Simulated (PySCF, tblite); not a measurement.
# C4H10BBrN2: geometry, infrared bands and NMR shifts

What infrared bands and NMR shifts should C4H10BBrN2 (`CC#[N+][B@-](C)(Br)NC`) show?

Computed with tblite 0.8.0 and PySCF 2.14.0, with density-fitted response routines of our own, on a single molecule in the gas phase. Atoms count from 0, in the outputs and in this text.

### 1 Starting geometry

18 atoms, charge 0, multiplicity 1; geometry from: force field or distance geometry start.

Bonds of the start (Å): C0–C1 1.48, C1–N2 1.14, N2–B3 1.50, B3–C4 1.61, B3–Br5 2.02, B3–N6 1.55, N6–C7 1.47, C0–H8 1.11, C0–H9 1.11, C0–H10 1.10, C4–H11 1.11, C4–H12 1.10, C4–H13 1.10, N6–H14 1.05, C7–H15 1.11, C7–H16 1.11, C7–H17 1.11.

### 2 Relaxing the molecule with GFN2-xTB

What the job is given:

```
{"job": {"kind": "relax", "xc": "GFN2-xTB", "basis": "xTB"}, "charge": 0, "multiplicity": 1}
C      3.147600     0.142800     0.681300
C      1.752500    -0.050900     0.237300
N      0.672900    -0.217400    -0.093600
B     -0.745100    -0.411600    -0.549900
C     -1.079200    -1.989400    -0.475500
Br    -0.942300     0.203700    -2.458600
N     -1.723100     0.343800     0.389500
C     -1.397200     1.769900     0.527800
H      3.480100    -0.739700     1.266000
H      3.193500     1.052000     1.322000
H      3.788400     0.271200    -0.207700
H     -2.116400    -2.171800    -0.840700
H     -0.374100    -2.549400    -1.115300
H     -0.985200    -2.355100     0.558700
H     -2.685000     0.278300    -0.019800
H     -0.422000     1.904100     1.032200
H     -1.403600     2.277900    -0.461200
H     -2.170400     2.248000     1.162500
```

Command:

```bash
$ OMP_NUM_THREADS=1 python probes_run.py task.json out
```

The driver reads the jobs from task.json and runs them one after another.

The log of the run:

```text
step      E/eV     max force
  0    -675.52663    2.540
  1    -675.56504    4.712
  2    -675.72243    0.732
  3    -675.75164    0.672
  4    -675.77439    0.588
  5    -675.80121    0.396
  6    -675.83007    0.441
  7    -675.84787    0.333
  8    -675.86322    0.359
  9    -675.87681    0.272
 10    -675.88650    0.262
 11    -675.89445    0.197
 12    -675.90069    0.173
 13    -675.90607    0.170
 14    -675.91119    0.176
 15    -675.91527    0.166
 16    -675.91842    0.159
 17    -675.92090    0.142
 18    -675.92241    0.079
 19    -675.92338    0.062
 20    -675.92429    0.105
 21    -675.92540    0.139
 22    -675.92669    0.129
 23    -675.92802    0.091
 24    -675.92941    0.099
 25    -675.93124    0.144
 26    -675.93391    0.222
 27    -675.93719    0.222
 28    -675.94019    0.124
 29    -675.94246    0.099
 30    -675.94439    0.148
 31    -675.94661    0.212
 32    -675.94913    0.200
 33    -675.95127    0.103
 34    -675.95264    0.085
 35    -675.95357    0.100
 36    -675.95437    0.107
 37    -675.95516    0.073
 38    -675.95591    0.053
 39    -675.95646    0.063
 40    -675.95686    0.059
 41    -675.95711    0.031
 42    -675.95725    0.024
 43    -675.95733    0.021
 44    -675.95739    0.022
 45    -675.95745    0.018
 46    -675.95754    0.027
 47    -675.95766    0.030
 48    -675.95780    0.033
 49    -675.95792    0.030
 50    -675.95801    0.032
 51    -675.95813    0.034
 52    -675.95835    0.037
 53    -675.95868    0.052
 54    -675.95905    0.047
 55    -675.95938    0.040
 56    -675.95965    0.040
 57    -675.95994    0.042
 58    -675.96027    0.050
 59    -675.96054    0.040
 60    -675.96072    0.031
 61    -675.96087    0.032
 62    -675.96103    0.033
 63    -675.96124    0.042
 64    -675.96147    0.035
 65    -675.96167    0.034
 66    -675.96183    0.031
 67    -675.96197    0.021
 68    -675.96207    0.020
 69    -675.96216    0.026
 70    -675.96224    0.030
 71    -675.96233    0.028
 72    -675.96239    0.019
 73    -675.96246    0.022
 74    -675.96256    0.029
 75    -675.96268    0.027
 76    -675.96279    0.028
 77    -675.96289    0.021
 78    -675.96298    0.030
 79    -675.96309    0.040
 80    -675.96322    0.034
 81    -675.96331    0.019
 82    -675.96335    0.016
 83    -675.96338    0.015
 84    -675.96341    0.015
 85    -675.96346    0.015
 86    -675.96349    0.010
 87    -675.96351    0.009
```

Hardware: 1 thread of Arm Neoverse N1, shared host.

The steps of the relaxation: (not every step is listed)

| step | energy from step 0 (eV) | largest force (eV/Å) |
| --- | --- | --- |
| 0 | 0.0000 | 2.5405 |
| 1 | -0.0384 | 4.7117 |
| 2 | -0.1958 | 0.7316 |
| 3 | -0.2250 | 0.6723 |
| 4 | -0.2478 | 0.5880 |
| 5 | -0.2746 | 0.3960 |
| 6 | -0.3034 | 0.4406 |
| 7 | -0.3212 | 0.3326 |
| 8 | -0.3366 | 0.3586 |
| 15 | -0.3886 | 0.1656 |
| 22 | -0.4001 | 0.1289 |
| 29 | -0.4158 | 0.0987 |
| 36 | -0.4277 | 0.1065 |
| 43 | -0.4307 | 0.0206 |
| 50 | -0.4314 | 0.0320 |
| 57 | -0.4333 | 0.0420 |
| 64 | -0.4348 | 0.0349 |
| 71 | -0.4357 | 0.0280 |
| 78 | -0.4364 | 0.0301 |
| 82 | -0.4367 | 0.0160 |
| 83 | -0.4368 | 0.0152 |
| 84 | -0.4368 | 0.0151 |
| 85 | -0.4368 | 0.0154 |
| 86 | -0.4369 | 0.0102 |
| 87 | -0.4369 | 0.0093 |

Distances of close pairs at the start and the end, largest changes first:

| bond | before (Å) | after (Å) | change (Å) |
| --- | --- | --- | --- |
| B3–Br5 | 2.015 | 2.160 | +0.145 |
| B3–N6 | 1.552 | 1.447 | -0.105 |
| C0–C1 | 1.477 | 1.422 | -0.055 |
| N6–H14 | 1.047 | 1.008 | -0.040 |
| C4–H11 | 1.115 | 1.088 | -0.027 |
| C0–H9 | 1.113 | 1.090 | -0.023 |
| N6–C7 | 1.469 | 1.447 | -0.023 |
| C0–H8 | 1.110 | 1.090 | -0.020 |

The end geometry stands in the next job.

### 3 Vibrational analysis with GFN2-xTB

What the job is given:

```
{"job": {"kind": "ir", "xc": "GFN2-xTB", "basis": "xTB"}, "charge": 0, "multiplicity": 1}
C      3.154836     0.074736     0.589816
C      1.759464    -0.104153     0.383705
N      0.636993    -0.224541     0.173067
B     -0.755089    -0.411886    -0.374387
C     -1.084538    -1.985933    -0.480041
Br    -0.297280     0.343571    -2.345247
N     -1.700354     0.407142     0.353642
C     -1.554596     1.842337     0.464342
H      3.574438    -0.793745     1.097427
H      3.322652     0.965838     1.194982
H      3.642248     0.202182    -0.378230
H     -1.980036    -2.151061    -1.075146
H     -0.278067    -2.545674    -0.950581
H     -1.260555    -2.416501     0.503926
H     -2.667845     0.133141     0.288265
H     -0.537585     2.075721     0.785744
H     -1.734577     2.364350    -0.486404
H     -2.248869     2.230794     1.210138
```

The log of the run:

```text
mode    cm-1     km/mol
  1      21.3      0.03
  2      46.1      3.86
  3      63.4      6.73
  4      85.0      0.77
  5     118.2      3.50
  6     141.1      0.18
  7     176.5      0.28
  8     186.2      1.25
  9     232.7      0.85
 10     251.1      8.25
 11     278.0      5.15
 12     334.4      3.37
 13     351.4      3.23
 14     386.2     14.98
 15     455.1     57.72
 16     499.0     46.45
 17     573.1    108.23
 18     820.6     10.25
 19     908.2     79.47
 20     948.4     89.92
 21     984.0      5.59
 22     990.7     17.05
 23    1047.4     54.65
 24    1063.9     40.61
 25    1097.8     14.46
 26    1130.1     20.76
 27    1201.8    134.24
 28    1360.4     49.15
 29    1376.1     67.04
 30    1393.7     18.75
 31    1394.3     13.47
 32    1394.6     11.36
 33    1427.8      0.89
 34    1495.2      4.41
 35    1503.7      5.58
 36    1507.1      0.51
 37    1508.7      0.52
 38    2384.0     54.74
 39    2872.2     57.87
 40    2980.6     41.63
 41    2989.1     56.97
 42    2998.2      1.56
 43    3010.5      0.29
 44    3013.0      1.33
 45    3017.3     63.03
 46    3021.2     25.74
 47    3035.9     17.50
 48    3473.6      2.00
```

Hardware: 1 thread of Arm Neoverse N1, shared host.

The strongest bands and the atoms that carry them (share of the mass-weighted mode):

| cm⁻¹ | km/mol | atoms |
| --- | --- | --- |
| 455 | 57.7 | N6 22 %, H14 21 %, C4 18 %, N2 16 % |
| 573 | 108.2 | B3 22 %, H14 20 %, C4 17 %, N6 15 % |
| 908 | 79.5 | H13 42 %, C4 20 %, H11 19 %, B3 11 % |
| 948 | 89.9 | B3 37 %, C4 18 %, H11 16 % |
| 1202 | 134.2 | N6 29 %, B3 29 %, H14 19 %, C7 19 % |
| 1376 | 67.0 | H14 49 %, N6 19 % |
| 2872 | 57.9 | H16 92 % |
| 3017 | 63.0 | H13 58 %, H12 34 % |

### 4 Shielding tensors: PBE0/pcSseg-1

Settings changed since step 3:

```diff
@@ -1,2 +1,2 @@
-{"job": {"kind": "ir", "xc": "GFN2-xTB", "basis": "xTB"}, "charge": 0, "multiplicity": 1}
+{"job": {"kind": "nmr", "xc": "PBE0", "basis": "pcSseg-1"}, "charge": 0, "multiplicity": 1}
 C      3.154836     0.074736     0.589816
```

Level: GIAO PBE0/pcSseg-1 NMR shielding, non-relativistic, gas phase.

The log of the run:

```text
coarse grid: 68192 points
cycle   1  E = -2865.9438521993  dE = -3.022e-01  |g| = 8.644e-01  |ddm| = 3.799e+00
cycle   2  E = -2865.7917762085  dE =  1.521e-01  |g| = 1.064e+00  |ddm| = 1.453e+00
cycle   3  E = -2866.0041679478  dE = -2.124e-01  |g| = 4.526e-01  |ddm| = 1.049e+00
cycle   4  E = -2866.0439615477  dE = -3.979e-02  |g| = 1.281e-01  |ddm| = 3.019e-01
cycle   5  E = -2866.0473918480  dE = -3.430e-03  |g| = 2.489e-02  |ddm| = 1.001e-01
cycle   6  E = -2866.0475002507  dE = -1.084e-04  |g| = 9.480e-03  |ddm| = 3.002e-02
cycle   7  E = -2866.0475198443  dE = -1.959e-05  |g| = 1.544e-03  |ddm| = 8.974e-03
cycle   8  E = -2866.0475202663  dE = -4.221e-07  |g| = 3.787e-04  |ddm| = 1.772e-03
final grid: 144824 points
cycle   9  E = -2866.0475235483  dE = -5.074e-09  |g| = 5.705e-04  |ddm| = 2.463e-03
cycle  10  E = -2866.0475233905  dE =  1.579e-07  |g| = 1.025e-03  |ddm| = 1.178e-03
cycle  11  E = -2866.0475236172  dE = -2.267e-07  |g| = 2.139e-04  |ddm| = 7.134e-04
cycle  12  E = -2866.0475236266  dE = -9.444e-09  |g| = 1.875e-05  |ddm| = 1.465e-04
cycle  13  E = -2866.0475236267  dE = -9.231e-11  |g| = 5.693e-06  |ddm| = 2.288e-05
converged SCF energy = -2866.0475236267

GIAO shielding tensors (ppm)
atom      isotropic    diamagn.    paramagn.     s11        s22        s33       span
  0 C      185.205     249.187     -63.982    175.959    178.308    201.348     25.390
  1 C       59.594     275.672    -216.078    -31.045     -5.826    215.655    246.700
  2 N       43.783     333.879    -290.096   -120.530    -97.402    349.280    469.810
  3 B      103.841     186.077     -82.236     77.163    109.743    124.616     47.452
  4 C      174.063     251.228     -77.165    161.708    168.870    191.611     29.903
  5 Br    2373.251    3128.030    -754.779   1725.518   2434.770   2959.464   1233.946
  6 N      220.392     319.166     -98.774    207.675    215.457    238.045     30.370
  7 C      152.540     243.894     -91.354    130.354    144.524    182.742     52.388
  8 H       29.329      26.192       3.137     24.113     26.782     37.093     12.980
  9 H       29.192      27.154       2.038     23.968     27.171     36.438     12.470
 10 H       29.106      27.135       1.971     24.101     27.820     35.397     11.296
 11 H       31.106      30.203       0.902     27.366     29.163     36.789      9.424
 12 H       31.358      31.481      -0.124     27.566     30.184     36.322      8.756
 13 H       31.569      31.270       0.299     27.475     28.605     38.628     11.153
 14 H       31.555      32.403      -0.848     22.301     31.369     40.994     18.692
 15 H       29.419      31.578      -2.159     25.161     28.514     34.584      9.422
 16 H       28.510      28.956      -0.446     23.367     28.131     34.032     10.665
 17 H       29.121      28.227       0.894     24.096     26.789     36.477     12.381
```

Run time: 1.7 min. Hardware: 1 thread of Arm Neoverse N1, shared host; peak memory 1 GiB.

The references, computed at this level on geometries of the same kind, shield at (ppm): 1H TMS 31.72, 13C TMS 186.9, 15N NH3 267.7, 11B BF3·OEt2 100.1, 79Br HBr 2622. Their shielding less the atom's gives the shift. The references are single molecules in the gas phase, so shifts against H2O, NH3, PH3, H3PO4 or CFCl3 are not on the usual liquid scales and can be off by tens of ppm. Atoms listed in one row are averaged.

| atoms | environment | σ (ppm) | δ (ppm) | δ scaled to CDCl3 |
| --- | --- | --- | --- | --- |
| C1 | nitrilium-type carbon | 59.6 | 127.3 | 122.4 |
| C7 | methyl carbon bonded to N | 152.5 | 34.4 | 31.6 |
| C4 | methyl carbon bonded to B | 174.1 | 12.9 | 10.6 |
| C0 | methyl carbon α to a nitrile | 185.2 | 1.7 | -0.2 |
| H15, H16, H17 | hydrogen on a methyl carbon bonded to N | 29.02 | 2.70 | 2.65 |
| H8, H9, H10 | hydrogen on a methyl carbon α to a nitrile | 29.21 | 2.51 | 2.47 |
| H11, H12, H13 | hydrogen on a methyl carbon bonded to B | 31.34 | 0.37 | 0.46 |
| H14 | hydrogen on a nitrogen bonded to C, B | 31.55 | 0.16 | – |
| N2 | donor nitrogen of a Lewis adduct | 43.8 | 223.9 | – |
| N6 | nitrogen bonded to C, B, H | 220.4 | 47.3 | – |
| B3 | boron bonded to C, Br, 2 N | 103.8 | -3.8 | – |
| Br5 | bromine bonded to B | 2373 | 249 | – |

The scaled column applies a straight-line fit of computed shieldings to shifts measured in CDCl3, with any fitted terms for Cl, Br or S neighbours (root-mean-square error 0.16 ppm for H, 1.9 ppm for C).

Charges from the same density, by scheme (e):

| atoms | Mulliken | IAO | Hirshfeld | ESP fit |
| --- | --- | --- | --- | --- |
| C0 | -0.17 | -0.46 | -0.06 | -0.59 |
| C1 | 0.21 | 0.28 | 0.20 | 0.48 |
| N2 | -0.31 | 0.01 | 0.00 | -0.16 |
| B3 | 0.50 | 0.16 | 0.12 | 0.44 |
| C4 | -0.47 | -0.56 | -0.21 | -0.78 |
| Br5 | -0.49 | -0.36 | -0.28 | -0.40 |
| N6 | -0.55 | -0.47 | -0.23 | -0.69 |
| C7 | -0.10 | -0.29 | -0.08 | -0.14 |

Mayer bond orders: C0–C1 1.06, C1–N2 2.69, N2–B3 0.60, B3–C4 1.00, B3–Br5 0.67, B3–N6 1.11, N6–C7 1.00.

Orbitals, density, ELF and potential are computed afterwards from the orbital file.

Frontier orbitals at PBE0/pcSseg-1, with the share of their density that lies nearest to each atom:

| orbital | energy (eV) | lies on |
| --- | --- | --- |
| HOMO | -5.81 | N6 53 %; Br5 23 %; H14, H16 about 7 % each |
| LUMO | -1.11 | C1 39 %; N2 29 %; H10 9 % |

ELF in a plane through or near 9 of the atoms.

Ten even steps from ' ' (0.00) to '@' (1.00):
```
                                                        
                                                        
                                                        
                            ....  ..----..              
                        ..**@@##..==%%%%**              
          ..==::        ==@@@@@@**##@@@@%%..            
        ++@@@@@@==        %%@@@@++--%%%%++              
        ##@@@@@@++  ..::    ::==****++..                
        ::##@@%%++++******--  ..**--******..            
        --**==..%%++..%%**%%--==%%--##@@@@%%..          
      ::%%@@@@++%%==::%%::%%**::%%****@@@@##            
      --@@@@@@==--++########----==..  ..::              
        ==##**    ..----..  ==%%##==..                  
                          ::++--::**##**--              
                        ==##%%##++##%%%%++              
                        ++%%%%**::--++++::              
                        ::++**--........                
                                                        
                                                        
                                                        
```
The map spans 12.6 Å across and 10.7 Å up, centred on the molecule. Atoms in the plane (x, y in Å): C0 (-3.2, 0.3), C1 (-1.8, 0.0), N2 (-0.7, -0.2), C4 (1.0, -2.1), N6 (1.7, 0.5), C7 (1.6, 1.9), H9 (-3.4, 1.3), H14 (2.6, 0.2), H15 (0.5, 2.2).

log10 of the density (e/Å³) in the same plane.

Ten even steps from ' ' (-4.0) to '@' (1.0):
```
                                                        
                                                        
                          ....::::::::::..              
                        ..::--==========--::            
            ....      ..--==++++++****++==--..          
      ..::------::::..::==++**######%%##++--::          
      ::==++**++==------==++##%%%%@@%%##++--::          
    ..--++**%%##**++++++++++****%%%%##**++--::          
    ::--++##%%%%########****++**%%@@%%##**==::          
    ::==**##%%%%%%%%%%%%%%%%####%%@@%%%%##++--..        
    ::==**##%%%%%%%%%%%%@@%%####%%%%####**==--..        
    ::==++**##******##############**++++++--..          
    ..::==++++====++++++++****######**==--::..          
      ..::::::::::----====**##%%@@####++==::..          
                  ..::--++**##%%%%####++==::..          
                    ..::==++********++++--::            
                      ::--==++++++====--::..            
                        ::::--------::::..              
                          ..........                    
                                                        
```
The map spans 12.6 Å across and 10.7 Å up, centred on the molecule. Atoms in the plane (x, y in Å): C0 (-3.2, 0.3), C1 (-1.8, 0.0), N2 (-0.7, -0.2), C4 (1.0, -2.1), N6 (1.7, 0.5), C7 (1.6, 1.9), H9 (-3.4, 1.3), H14 (2.6, 0.2), H15 (0.5, 2.2).

On the surface of density 0.002 e/bohr³ the electrostatic potential runs from -1.74 V near Br5 to 2.12 V near H9.

### 5 What came out

| quantity | value |
| --- | --- |
| strongest single infrared mode (GFN2-xTB) | 1202 cm⁻¹, 134 km/mol |
| zero-point energy (GFN2-xTB) | 88.0 kcal/mol |
| 13C shifts against TMS (PBE0/pcSseg-1) | 127.3, 34.4, 12.9, 1.7 ppm |
| 1H shifts against TMS (PBE0/pcSseg-1, means over atoms taken as alike) | 2.70, 2.51, 0.37, 0.16 ppm |
| 15N shifts against NH3 (PBE0/pcSseg-1) | 223.9, 47.3 ppm |
| 11B shifts against BF3·OEt2 (PBE0/pcSseg-1) | -3.8 ppm |
| 79Br shifts against HBr (PBE0/pcSseg-1) | 249 ppm |
| surface potential, least and greatest | -1.74 V and 2.12 V |

What this shows: Over 87 steps the energy fell by 0.437 eV; of the close pairs, B3–Br5 changed most, 2.015 to 2.160 Å. All 48 modes are real, so the xTB geometry is a minimum. The strongest single mode, at 1202 cm⁻¹, is carried by N6, B3, H14, C7. GFN2-xTB is a fitted tight-binding method: band positions and strengths are rough. Its intensities can rank the bands wrongly. The most deshielded hydrogen is H15, H16, H17 (mean) (hydrogen on a methyl carbon bonded to N), at 2.70 ppm: its carbon carries N, an electronegative neighbour. At PBE0/pcSseg-1: The largest span, 1234 ppm, is at Br5, where the paramagnetic term is -755 ppm. By nearest atom (PBE0/pcSseg-1), the HOMO sits on N6 53 %; Br5 23 % and the LUMO on C1 39 %; N2 29 %. Spin-orbit coupling is left out, which matters for shieldings and couplings at and beside the heavy atoms.
